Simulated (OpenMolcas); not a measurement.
# A workflow on C

Wanted: a series of 9 runs (ROHF/def2-SVP, CASSCF(4,4)/def2-SVP, CASPT2(4,4)/def2-SVP, CASPT2[IPEA 0](4,4)/def2-SVP, SC-NEVPT2(4,4)/def2-SVP, PC-NEVPT2(4,4)/def2-SVP, MC-PDFT[tPBE](4,4)/def2-SVP, MC-PDFT[ftPBE](4,4)/def2-SVP, and more) of C. 

The results are computed with OpenMolcas 26.06.

70 further runs of the same task are left out: 70 set aside as unsound or not needed.

## 1. A single-point energy at ROHF/def2-SVP (run 1)

Input file coord.xyz:

```xyz
1

C      0.000000     0.000000     0.000000
```

Input file step1.input:

```
* C Hartree-Fock

&gateway
  baslib
  $CurrDir
  coord
  coord.xyz
  basis
  def2-SVP
  group
  NoSym

&seward

&scf
  uhf
  spin
  3
  prorbitals
  1 2

&rasscf
  fileorb
  $Project.UnaOrb
  spin
  3
  nactel
  2 0 0
  inactive
  2
  ras2
  2
  outorbitals
  Canonical
  orblisting
  Few
```

The basis set def2-SVP is read from a file made from the Basis Set Exchange's data (not shown).

On the command line:

```
$ export MOLCAS_MEM=1860
$ pymolcas step1.input > step1.log
```

Output:

```text
--- Start Module: gateway ---
[...]
--- Stop Module: gateway /rc=_RC_ALL_IS_WELL_ ---
[...]
      Basis functions           14
[...]
--- Start Module: scf ---
[...]
       Convergence after  19 Iterations
[...]
::    Total SCF energy                                -37.6452298613
[...]
      Total spin, S                                     1.0021931278
[...]
--- Stop Module: scf /rc=_RC_ALL_IS_WELL_ ---
[...]
--- Start Module: rasscf ---
[...]
      Number of active orbitals                  2
[...]
      Spin quantum number                      1.0
[...]
      Active orbitals                            2
[...]
      Number of CSFs                             1
[...]
      Number of root(s) required                 1
[...]
      Convergence after  7 iterations
[...]
      printout of CI-coefficients larger than  0.05 for root  1
      energy=     -37.641164
      conf/sym  11     Coeff  Weight
             1  uu   1.00000 1.00000
      Natural orbitals and occupation numbers for root  1
      sym 1:   1.000000   1.000000
      ************************************************************************************************************************
      *                                                    Final results                                                     *
[...]
::    RASSCF root number  1 Total energy:    -37.64116365
[...]
      Total electronic charge=    6.000000
      Total            charge=   -0.000000
[...]
      Dipole Moment (debye):
      Origin of the operator (angstrom)=    0.0000    0.0000    0.0000
                   X= -2.6388E-14               Y= -1.7548E-14               Z=  4.8226E-14           Total=  5.7707E-14
      Quadrupole Moment (debye*angstrom):
[...]
--- Stop Module: rasscf /rc=_RC_ALL_IS_WELL_ ---
[...]
```

Wall time 4.2 s (1 thread of AMD EPYC 7R43 (Zen 3), shared host); peak memory 0.37 GiB.

## 2. The C atom: a single-point energy at CASSCF(4,4)/def2-SVP (run 2)

coord.xyz is that of step 1.

Input file step2.inp:

```
* C CASSCF
>>> EXPORT MOLCAS_PRINT=2

&GATEWAY
  BasLib=$CurrDir
  Coord=coord.xyz
  Basis=def2-SVP
  Group=NoSym

&SEWARD

&RASSCF
  FileOrb=$CurrDir/step1.RasOrb
  Spin=3
  Nactel=4 0 0
  Inactive=1
  Ras2=4
  OrbListing=Few
```

The basis set def2-SVP is read from a file made from the Basis Set Exchange's data (not shown).

Run the same way, it converges to -37.66003 Eh (log not shown).

## 3. The C atom: the energy at CASPT2(4,4)/def2-SVP (run 3)

coord.xyz is that of step 2.

Input file step3.input:

```
&GATEWAY
 BASLIB = $CurrDir
 COORD = coord.xyz
 BASIS = def2-SVP
 GROUP = NoSym

&SEWARD

&RASSCF
 FILEORB = $CurrDir/step2.RasOrb
 SPIN = 3
 NACTEL = 4 0 0
 INACTIVE = 1
 RAS2 = 4
 ORBLISTING = Few

&CASPT2
 IPEA = 0.25
 IMAGINARY = 0.1
 FROZEN = 1
```

The basis set def2-SVP is read from a file made from the Basis Set Exchange's data (not shown).

Run the same way, it converges to -37.70455 Eh (log not shown).

Runs 4 to 8 aren't shown in full; the table further down has their settings and results.

## 4. The C atom: a single-point energy at MRCI(4,4)/def2-SVP (run 9)

coord.xyz is that of step 3.

Input file step9.inp:

```
&GATEWAY
  BasLib = $CurrDir
  Coord = coord.xyz
  Basis = def2-SVP
  Group = NoSym

&SEWARD

&RASSCF
  FileOrb = $CurrDir/step2.RasOrb
  Spin = 3
  Nactel = 4 0 0
  Inactive = 1
  Ras2 = 4
  OrbListing = Few

&MOTRA
  LumOrb
  Frozen = 1

&GUGA
  Electrons = 4
  Spin = 3
  Inactive = 0
  Active = 4
  CIAll = 1

&MRCI
  SDCI
```

The basis set def2-SVP is read from a file made from the Basis Set Exchange's data (not shown).

Run the same way, it converges to -37.71537 Eh (log not shown).

## 5. All runs side by side

```csv
run,level,active rule,inactive,energy (Eh),dipole moment (D) of the reference,wall time
1,ROHF/def2-SVP,–,–,-37.641164,0.00,4.2 s
2,"CASSCF(4,4)/def2-SVP",full valence,1,-37.660035,0.00,2.9 s
3,"CASPT2(4,4)/def2-SVP",full valence,1,-37.704552,0.00,2.9 s
4,"CASPT2[IPEA 0](4,4)/def2-SVP",full valence,1,-37.708875,0.00,2.9 s
5,"SC-NEVPT2(4,4)/def2-SVP",full valence,1,-37.703074,0.00,2.8 s
6,"PC-NEVPT2(4,4)/def2-SVP",full valence,1,-37.703142,0.00,2.9 s
7,"MC-PDFT[tPBE](4,4)/def2-SVP",full valence,1,-37.751250,0.00,3.3 s
8,"MC-PDFT[ftPBE](4,4)/def2-SVP",full valence,1,-37.762509,0.00,3.3 s
9,"MRCI(4,4)/def2-SVP",full valence,1,-37.715373,0.00,3 s
```

## 6. Summary of results

| quantity | value |
| --- | --- |
| C atom, run 9: total energy | -37.71537 Eh |
| C atom, run 9: dipole moment (CASSCF density) | 0.00 D |

Below the ROHF energy at the same shape and in the same basis (def2-SVP): CASSCF(4,4) -18.9 mEh; CASPT2(4,4) -63.4 mEh; CASPT2[IPEA 0](4,4) -67.7 mEh; SC-NEVPT2(4,4) -61.9 mEh; PC-NEVPT2(4,4) -62.0 mEh; MRCI(4,4) -74.2 mEh. Active-space methods hold only the correlation inside their space unless a perturbation or CI step follows. All runs together took 28 s, the longest 4.2 s.
